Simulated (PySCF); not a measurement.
# B2BrH5O2Si: core binding energies at several levels of theory

Aim: compute the core binding energies of B2BrH5O2Si (`BOB(Br)O[SiH3]`) at several levels, and see how far they spread and what each costs.

Computed with PySCF 2.14.0, with density-fitted response routines of our own, on a single molecule in the gas phase. Atoms count from 0, in the outputs and in this text.

### 1 The molecule as given

11 atoms, charge 0, multiplicity 1; geometry from: GFN2-xTB. The atoms were then displaced at random by about 0.01 Å, so the start is not that level's minimum.

Bonds of the start (Å): B0–O1 1.34, O1–B2 1.32, B2–Br3 1.90, B2–O4 1.30, O4–Si5 1.63, B0–H6 1.15, B0–H7 1.20, Si5–H8 1.48, Si5–H9 1.45, Si5–H10 1.46.

### 2 Relaxing the molecule at PBE0-D3(BJ)/def2-SVP

What the job is given:

```
{"job": {"xc": "PBE0", "basis": "def2-SVP", "d3": "d3bj", "grid": 1, "shake": 0.01, "kind": "geom"}, "charge": 0, "multiplicity": 1}
B      2.764270    -0.466880     0.427090
O      1.499300    -0.356020     0.009190
B      0.248410    -0.303070    -0.422930
Br    -0.050580    -1.091560    -2.125740
O     -0.722680     0.249280     0.249980
Si    -2.298910     0.654340     0.398690
H      3.075940    -1.385790     1.050370
H      3.514470     0.423860     0.142060
H     -2.563570     0.326540     1.816850
H     -2.330490     2.071790     0.092200
H     -3.098060    -0.148330    -0.524680
```

Command:

```sh
$ OMP_NUM_THREADS=1 python probes_run.py task.json out
```

This one command runs all jobs of the session in turn.

The program printed:

```text
step   0  E = -3065.78818054  max force = 0.023881
step   1  E = -3065.79563876  max force = 0.005798
step   2  E = -3065.79605511  max force = 0.003041
step   3  E = -3065.79618292  max force = 0.003913
step   4  E = -3065.79631954  max force = 0.003218
step   5  E = -3065.79643289  max force = 0.001906
step   6  E = -3065.79648116  max force = 0.000790
step   7  E = -3065.79651922  max force = 0.001071
step   8  E = -3065.79665077  max force = 0.002906
step   9  E = -3065.79662468  max force = 0.007549
step  10  E = -3065.79693251  max force = 0.003858
step  11  E = -3065.79711645  max force = 0.002324
step  12  E = -3065.79739678  max force = 0.002121
step  13  E = -3065.79745446  max force = 0.000800
step  14  E = -3065.79746721  max force = 0.000399
optimisation converged
```

Run time: 2.2 min. Hardware: 1 thread of Arm Neoverse V1, shared host; peak memory 0.55 GiB.

Along the way:

```tsv
step	energy from step 0 (eV)	largest force component (eV/Å)
0	0.0000	1.2280
1	-0.2029	0.2981
2	-0.2143	0.1564
3	-0.2178	0.2012
4	-0.2215	0.1655
5	-0.2246	0.0980
6	-0.2259	0.0406
7	-0.2269	0.0551
8	-0.2305	0.1494
9	-0.2298	0.3882
10	-0.2382	0.1984
11	-0.2432	0.1195
12	-0.2508	0.1091
13	-0.2524	0.0411
14	-0.2527	0.0205
```

Close pairs (by a distance rule), those that changed most:

```tsv
bond	before (Å)	after (Å)	change (Å)
B0–H6	1.153	1.210	+0.057
O4–Si5	1.634	1.687	+0.053
B2–Br3	1.900	1.947	+0.047
Si5–H9	1.451	1.489	+0.038
B2–O4	1.304	1.341	+0.037
Si5–H10	1.461	1.489	+0.028
B0–H7	1.199	1.209	+0.010
O1–B2	1.324	1.334	+0.009
```

The final coordinates are the input of the step that follows.

```tsv
at the end point	value
point group (found at 0.08 Å tolerance)	C1
rotational constants (GHz, main isotopes)	1.916, 1.405, 0.825
dipole moment (D)	1.19
```

### 3 Core-electron binding energies: SCAN, X2C

What the job is given:

```
{"job": {"kind": "xps"}, "charge": 0, "multiplicity": 1}
B      3.122847    -1.247420    -0.930469
O      1.852361    -0.975467    -1.250722
B      0.589059    -0.802636    -1.642342
Br     0.158781    -1.117648    -3.515316
O     -0.367381    -0.418715    -0.784116
Si    -2.025646    -0.163680    -0.964559
H      3.410418    -2.374838    -0.598669
H      3.934742    -0.352473    -0.981221
H     -2.528980     0.172405     0.393021
H     -2.260602     0.967436    -1.903499
H     -2.674947    -1.406048    -1.466704
```

Level: delta-SCF UKS SCAN, pcX-2 on the ionised atom, pcseg-1 elsewhere, spin-free X2C.

The program printed:

```text
ground state, core basis on atom 0 (B), 157 functions
  cycle   1  E = -3091.88312491  |g| = 8.39e-01
  cycle   2  E = -3091.51587890  |g| = 1.61e+00
  cycle   3  E = -3092.00827180  |g| = 1.46e-01
  cycle   4  E = -3092.01322871  |g| = 6.06e-02
  cycle   5  E = -3092.01429719  |g| = 1.28e-02
  cycle   6  E = -3092.01435244  |g| = 3.05e-03
  cycle   7  E = -3092.01434611  |g| = 2.64e-03
  cycle   8  E = -3092.01434987  |g| = 4.54e-04
  E(ground) = -3092.20350253 Eh
hole in B 1s of atom 0
  cycle   1  E = -3084.35901748  |g| = 1.15e+00
  cycle   2  E = -3082.44672678  |g| = 1.85e+00
  cycle   3  E = -3084.54495498  |g| = 5.63e-01
  cycle   4  E = -3084.72080097  |g| = 2.79e-01
  cycle   5  E = -3084.72340641  |g| = 2.81e-01
  cycle   6  E = -3084.75788455  |g| = 3.82e-02
  cycle   7  E = -3084.75873499  |g| = 2.25e-02
  cycle   8  E = -3084.75905864  |g| = 1.86e-02
  cycle   9  E = -3084.75926458  |g| = 1.16e-02
  cycle  10  E = -3084.75936789  |g| = 5.51e-03
  cycle  11  E = -3084.75939777  |g| = 3.87e-03
  cycle  12  E = -3084.75941039  |g| = 6.45e-04
  cycle  13  E = -3084.75941197  |g| = 3.85e-04
  E(ion) = -3084.94663995 Eh   <S^2> = 0.9540   hole on atom = 1.000   binding energy = 197.469 eV
ground state, core basis on atom 1 (O), 157 functions
  cycle   1  E = -3092.05051526  |g| = 1.16e-01
  cycle   2  E = -3092.04721182  |g| = 1.56e-01
  cycle   3  E = -3092.05111481  |g| = 4.43e-02
  cycle   4  E = -3092.05145534  |g| = 6.20e-03
  cycle   5  E = -3092.05146063  |g| = 8.12e-04
  cycle   6  E = -3092.05146150  |g| = 2.76e-04
  E(ground) = -3092.23635520 Eh
hole in O 1s of atom 1
  cycle   1  E = -3071.40422670  |g| = 2.23e+00
  cycle   2  E = -3070.86546638  |g| = 2.22e+00
  cycle   3  E = -3072.11934435  |g| = 4.90e-01
  cycle   4  E = -3072.15883128  |g| = 3.64e-01
  cycle   5  E = -3072.22621764  |g| = 5.96e-02
  cycle   6  E = -3072.22666146  |g| = 4.33e-02
  cycle   7  E = -3072.22754158  |g| = 5.80e-03
  cycle   8  E = -3072.22755915  |g| = 1.51e-03
  cycle   9  E = -3072.22756400  |g| = 4.17e-04
  E(ion) = -3072.41144033 Eh   <S^2> = 0.7611   hole on atom = 1.000   binding energy = 539.463 eV
ground state, core basis on atom 2 (B), 157 functions
  cycle   1  E = -3092.01853788  |g| = 1.26e-01
  cycle   2  E = -3092.01222360  |g| = 2.19e-01
  cycle   3  E = -3092.02102047  |g| = 1.87e-02
  cycle   4  E = -3092.02105221  |g| = 1.41e-02
  cycle   5  E = -3092.02109687  |g| = 1.66e-03
  cycle   6  E = -3092.02109590  |g| = 7.43e-04
  cycle   7  E = -3092.02109676  |g| = 1.31e-04
  E(ground) = -3092.20907652 Eh
hole in B 1s of atom 2
  cycle   1  E = -3084.30155480  |g| = 1.18e+00
  cycle   2  E = -3082.22736629  |g| = 2.18e+00
  cycle   3  E = -3084.58396673  |g| = 4.58e-01
  cycle   4  E = -3084.65996838  |g| = 3.48e-01
  cycle   5  E = -3084.70476677  |g| = 1.53e-01
  cycle   6  E = -3084.71389653  |g| = 3.70e-02
  cycle   7  E = -3084.71420230  |g| = 2.74e-02
  cycle   8  E = -3084.71454155  |g| = 5.65e-03
  cycle   9  E = -3084.71456830  |g| = 3.02e-03
  cycle  10  E = -3084.71457914  |g| = 1.75e-03
  cycle  11  E = -3084.71458294  |g| = 4.65e-04
  E(ion) = -3084.89983680 Eh   <S^2> = 0.7940   hole on atom = 1.000   binding energy = 198.895 eV
ground state, core basis on atom 4 (O), 157 functions
  cycle   1  E = -3092.05372455  |g| = 1.10e-01
  cycle   2  E = -3092.05150168  |g| = 1.28e-01
  cycle   3  E = -3092.05393968  |g| = 5.20e-02
  cycle   4  E = -3092.05441581  |g| = 6.07e-03
  cycle   5  E = -3092.05441092  |g| = 1.66e-03
  cycle   6  E = -3092.05441426  |g| = 3.92e-04
  E(ground) = -3092.23847784 Eh
hole in O 1s of atom 4
  cycle   1  E = -3071.42370580  |g| = 2.23e+00
  cycle   2  E = -3070.76544888  |g| = 2.28e+00
  cycle   3  E = -3072.13145326  |g| = 5.14e-01
  cycle   4  E = -3072.17858110  |g| = 3.86e-01
  cycle   5  E = -3072.25557676  |g| = 6.43e-02
  cycle   6  E = -3072.25640383  |g| = 4.08e-02
  cycle   7  E = -3072.25713306  |g| = 7.34e-03
  cycle   8  E = -3072.25716294  |g| = 1.77e-03
  cycle   9  E = -3072.25716558  |g| = 5.06e-04
  cycle  10  E = -3072.25716643  |g| = 1.85e-04
  E(ion) = -3072.43980861 Eh   <S^2> = 0.7615   hole on atom = 1.000   binding energy = 538.749 eV
ground state, core basis on atom 5 (Si), 168 functions
  cycle   1  E = -3092.11814944  |g| = 3.07e-01
  cycle   2  E = -3092.11325192  |g| = 1.97e-01
  cycle   3  E = -3092.11345963  |g| = 1.88e-01
  cycle   4  E = -3092.12016396  |g| = 1.90e-02
  cycle   5  E = -3092.12021718  |g| = 5.95e-03
  cycle   6  E = -3092.12022516  |g| = 1.18e-03
  cycle   7  E = -3092.12022639  |g| = 4.02e-04
  E(ground) = -3092.26618182 Eh
hole in Si 1s of atom 5
  cycle   1  E = -3023.15487258  |g| = 4.35e+00
  cycle   2  E = -3021.67630627  |g| = 2.45e+00
  cycle   3  E = -3019.51917987  |g| = 2.18e+00
  cycle   4  E = -3024.05285274  |g| = 5.62e-01
  cycle   5  E = -3024.12313501  |g| = 4.46e-01
  cycle   6  E = -3024.19609356  |g| = 1.08e-01
  cycle   7  E = -3024.20170981  |g| = 4.33e-02
  cycle   8  E = -3024.20255027  |g| = 1.74e-02
  cycle   9  E = -3024.20266647  |g| = 5.20e-03
  cycle  10  E = -3024.20267936  |g| = 1.64e-03
  cycle  11  E = -3024.20268171  |g| = 5.51e-04
  cycle  12  E = -3024.20268142  |g| = 1.15e-04
  E(ion) = -3024.35660488 Eh   <S^2> = 0.7522   hole on atom = 1.000   binding energy = 1847.914 eV
hole in Si 2p of atom 5
  cycle   1  E = -3087.81531831  |g| = 1.23e+00
  cycle   2  E = -3086.20911600  |g| = 1.54e+00
  cycle   3  E = -3087.86779481  |g| = 6.39e-01
  cycle   4  E = -3088.09726489  |g| = 2.30e-01
  cycle   5  E = -3088.12030129  |g| = 1.61e-01
  cycle   6  E = -3088.13026398  |g| = 2.95e-02
  cycle   7  E = -3088.13048596  |g| = 2.22e-02
  cycle   8  E = -3088.13071480  |g| = 4.04e-03
  cycle   9  E = -3088.13071923  |g| = 1.22e-03
  cycle  10  E = -3088.13071850  |g| = 5.14e-04
  cycle  11  E = -3088.13071880  |g| = 1.03e-04
  E(ion) = -3088.28712992 Eh   <S^2> = 0.7514   hole on atom = 1.003   binding energy = 108.276 eV
  2p3/2 = 108.018 eV   2p1/2 = 108.644 eV
```

Run time: 42 s. Hardware: 1 thread of Arm Neoverse V1, shared host; peak memory 0.53 GiB.

Binding energies by hole, beside the orbital energy of the ground state; the difference holds orbital relaxation and, for a density functional, its self-interaction error:

```tsv
hole	stands for	environment	ΔSCF (eV; 2p as the shell's mean)	−ε (eV)	⟨S²⟩
B1s on B0	B0	boron bonded to O, 2 H	197.47 (doubtful)	181.4	0.954
O1s on O1	O1	oxygen bonded to 2 B	539.46	517.8	0.761
B1s on B2	B2	boron bonded to Br, 2 O	198.89	183.2	0.794
O1s on O4	O4	oxygen bonded to B, Si	538.75	517.4	0.761
Si1s on Si5	Si5	silicon bonded to O, 3 H	1847.91	1794.4	0.752
Si2p on Si5	Si5	silicon bonded to O, 3 H	108.23	97.2	0.751
```

Doubtful: the ion did not converge, its hole moved, or its ⟨S²⟩ is well above 0.75.

With the spin-orbit splitting: Si5 2p3/2 108.02, 2p1/2 108.64 eV. The table gives each 2p level as the mean over the whole 2p shell (two parts 2p3/2, one part 2p1/2), which differs a little from the single hole in the log.

### 4 X-ray photoelectron lines: B3LYP, X2C

Settings changed since step 3:

```diff
@@ -1,2 +1,2 @@
-{"job": {"kind": "xps"}, "charge": 0, "multiplicity": 1}
+{"job": {"kind": "xps", "xc": "B3LYP"}, "charge": 0, "multiplicity": 1}
 B      3.122847    -1.247420    -0.930469
```

With the program's defaults for keys left out, this is: delta-SCF UKS B3LYP, pcX-2 on the ionised atom, pcseg-1 elsewhere, spin-free X2C.

The program printed:

```text
ground state, core basis on atom 0 (B), 157 functions
  cycle   1  E = -3092.05727457  |g| = 8.58e-01
  cycle   2  E = -3091.78770734  |g| = 1.47e+00
  cycle   3  E = -3092.19050605  |g| = 1.09e-01
  cycle   4  E = -3092.19331673  |g| = 4.62e-02
  cycle   5  E = -3092.19393738  |g| = 8.39e-03
  cycle   6  E = -3092.19395656  |g| = 1.50e-03
  cycle   7  E = -3092.19395702  |g| = 8.14e-04
  cycle   8  E = -3092.19395808  |g| = 1.74e-04
  E(ground) = -3092.19794139 Eh
hole in B 1s of atom 0
  cycle   1  E = -3084.52326307  |g| = 1.15e+00
  cycle   2  E = -3082.78615268  |g| = 1.76e+00
  cycle   3  E = -3084.72506692  |g| = 5.51e-01
  cycle   4  E = -3084.89561398  |g| = 2.31e-01
  cycle   5  E = -3084.90662837  |g| = 2.14e-01
  cycle   6  E = -3084.92387061  |g| = 2.40e-02
  cycle   7  E = -3084.92413528  |g| = 1.56e-02
  cycle   8  E = -3084.92428040  |g| = 7.95e-03
  cycle   9  E = -3084.92435769  |g| = 3.04e-03
  cycle  10  E = -3084.92440258  |g| = 1.67e-03
  cycle  11  E = -3084.92441376  |g| = 9.00e-04
  cycle  12  E = -3084.92441348  |g| = 2.54e-04
  E(ion) = -3084.92834644 Eh   <S^2> = 0.8068   hole on atom = 1.000   binding energy = 197.816 eV
ground state, core basis on atom 1 (O), 157 functions
  cycle   1  E = -3092.22607564  |g| = 6.99e-02
  cycle   2  E = -3092.22571220  |g| = 5.69e-02
  cycle   3  E = -3092.22605940  |g| = 3.61e-02
  cycle   4  E = -3092.22627429  |g| = 2.71e-03
  cycle   5  E = -3092.22627539  |g| = 8.39e-04
  cycle   6  E = -3092.22627714  |g| = 1.25e-04
  E(ground) = -3092.23066730 Eh
hole in O 1s of atom 1
  cycle   1  E = -3071.59174907  |g| = 2.24e+00
  cycle   2  E = -3071.22638847  |g| = 2.15e+00
  cycle   3  E = -3072.35498015  |g| = 3.74e-01
  cycle   4  E = -3072.38004814  |g| = 2.61e-01
  cycle   5  E = -3072.41279438  |g| = 3.98e-02
  cycle   6  E = -3072.41312825  |g| = 2.24e-02
  cycle   7  E = -3072.41336133  |g| = 2.56e-03
  cycle   8  E = -3072.41336480  |g| = 6.00e-04
  cycle   9  E = -3072.41336422  |g| = 1.41e-04
  E(ion) = -3072.41764143 Eh   <S^2> = 0.7562   hole on atom = 1.000   binding energy = 539.140 eV
ground state, core basis on atom 2 (B), 157 functions
  cycle   1  E = -3092.19855140  |g| = 7.53e-02
  cycle   2  E = -3092.19704312  |g| = 1.15e-01
  cycle   3  E = -3092.19937773  |g| = 1.07e-02
  cycle   4  E = -3092.19939085  |g| = 7.26e-03
  cycle   5  E = -3092.19940244  |g| = 7.74e-04
  cycle   6  E = -3092.19939912  |g| = 2.80e-04
  E(ground) = -3092.20288527 Eh
hole in B 1s of atom 2
  cycle   1  E = -3084.46278169  |g| = 1.18e+00
  cycle   2  E = -3082.90364286  |g| = 2.02e+00
  cycle   3  E = -3084.79056494  |g| = 3.86e-01
  cycle   4  E = -3084.85402327  |g| = 2.38e-01
  cycle   5  E = -3084.87489987  |g| = 1.11e-01
  cycle   6  E = -3084.87947858  |g| = 2.15e-02
  cycle   7  E = -3084.87962646  |g| = 1.21e-02
  cycle   8  E = -3084.87968954  |g| = 2.02e-03
  cycle   9  E = -3084.87969477  |g| = 8.66e-04
  cycle  10  E = -3084.87969581  |g| = 4.07e-04
  E(ion) = -3084.88309667 Eh   <S^2> = 0.7642   hole on atom = 1.000   binding energy = 199.182 eV
ground state, core basis on atom 4 (O), 157 functions
  cycle   1  E = -3092.22923983  |g| = 7.23e-02
  cycle   2  E = -3092.22874211  |g| = 6.46e-02
  cycle   3  E = -3092.22927477  |g| = 3.57e-02
  cycle   4  E = -3092.22949018  |g| = 2.99e-03
  cycle   5  E = -3092.22949055  |g| = 8.41e-04
  cycle   6  E = -3092.22949230  |g| = 1.98e-04
  E(ground) = -3092.23293863 Eh
hole in O 1s of atom 4
  cycle   1  E = -3071.61414280  |g| = 2.24e+00
  cycle   2  E = -3071.15938174  |g| = 2.21e+00
  cycle   3  E = -3072.37733213  |g| = 3.88e-01
  cycle   4  E = -3072.40633877  |g| = 2.66e-01
  cycle   5  E = -3072.44155502  |g| = 4.05e-02
  cycle   6  E = -3072.44190707  |g| = 2.18e-02
  cycle   7  E = -3072.44212493  |g| = 2.78e-03
  cycle   8  E = -3072.44212750  |g| = 6.97e-04
  cycle   9  E = -3072.44212779  |g| = 1.89e-04
  E(ion) = -3072.44538309 Eh   <S^2> = 0.7565   hole on atom = 1.000   binding energy = 538.447 eV
ground state, core basis on atom 5 (Si), 168 functions
  cycle   1  E = -3092.26959291  |g| = 1.78e-01
  cycle   2  E = -3092.26840875  |g| = 1.13e-01
  cycle   3  E = -3092.26916350  |g| = 8.62e-02
  cycle   4  E = -3092.27050217  |g| = 1.13e-02
  cycle   5  E = -3092.27052257  |g| = 2.78e-03
  cycle   6  E = -3092.27052300  |g| = 4.33e-04
  E(ground) = -3092.27433313 Eh
hole in Si 1s of atom 5
  cycle   1  E = -3023.34381977  |g| = 4.38e+00
  cycle   2  E = -3022.10129707  |g| = 2.36e+00
  cycle   3  E = -3020.37261974  |g| = 1.94e+00
  cycle   4  E = -3024.29802279  |g| = 4.90e-01
  cycle   5  E = -3024.36474947  |g| = 3.36e-01
  cycle   6  E = -3024.40624226  |g| = 8.26e-02
  cycle   7  E = -3024.40927759  |g| = 2.34e-02
  cycle   8  E = -3024.40951734  |g| = 9.22e-03
  cycle   9  E = -3024.40955274  |g| = 1.88e-03
  cycle  10  E = -3024.40955365  |g| = 4.73e-04
  E(ion) = -3024.41339862 Eh   <S^2> = 0.7517   hole on atom = 1.000   binding energy = 1846.590 eV
hole in Si 2p of atom 5
  cycle   1  E = -3087.97418278  |g| = 1.22e+00
  cycle   2  E = -3086.51227882  |g| = 1.46e+00
  cycle   3  E = -3088.07263837  |g| = 5.89e-01
  cycle   4  E = -3088.26369717  |g| = 2.02e-01
  cycle   5  E = -3088.28468219  |g| = 1.35e-01
  cycle   6  E = -3088.29225522  |g| = 2.10e-02
  cycle   7  E = -3088.29237193  |g| = 1.53e-02
  cycle   8  E = -3088.29246817  |g| = 2.67e-03
  cycle   9  E = -3088.29247086  |g| = 5.46e-04
  cycle  10  E = -3088.29247013  |g| = 2.74e-04
  E(ion) = -3088.29630027 Eh   <S^2> = 0.7518   hole on atom = 1.002   binding energy = 108.248 eV
  2p3/2 = 107.990 eV   2p1/2 = 108.612 eV
```

It took 70 s on 1 thread of Arm Neoverse V1, shared host; peak memory 0.74 GiB.

The holes in one table. −ε is the ground-state orbital energy:

```tsv
hole	stands for	environment	ΔSCF (eV; 2p as the shell's mean)	−ε (eV)	⟨S²⟩
B1s on B0	B0	boron bonded to O, 2 H	197.82	185.0	0.807
O1s on O1	O1	oxygen bonded to 2 B	539.14	522.1	0.756
B1s on B2	B2	boron bonded to Br, 2 O	199.18	186.8	0.764
O1s on O4	O4	oxygen bonded to B, Si	538.45	521.6	0.756
Si1s on Si5	Si5	silicon bonded to O, 3 H	1846.59	1803.9	0.752
Si2p on Si5	Si5	silicon bonded to O, 3 H	108.20	99.8	0.752
```

With the spin-orbit splitting: Si5 2p3/2 107.99, 2p1/2 108.61 eV. The table gives each 2p level as the mean over the whole 2p shell (two parts 2p3/2, one part 2p1/2), which differs a little from the single hole in the log.

(Part 1 of 4 ends here.)
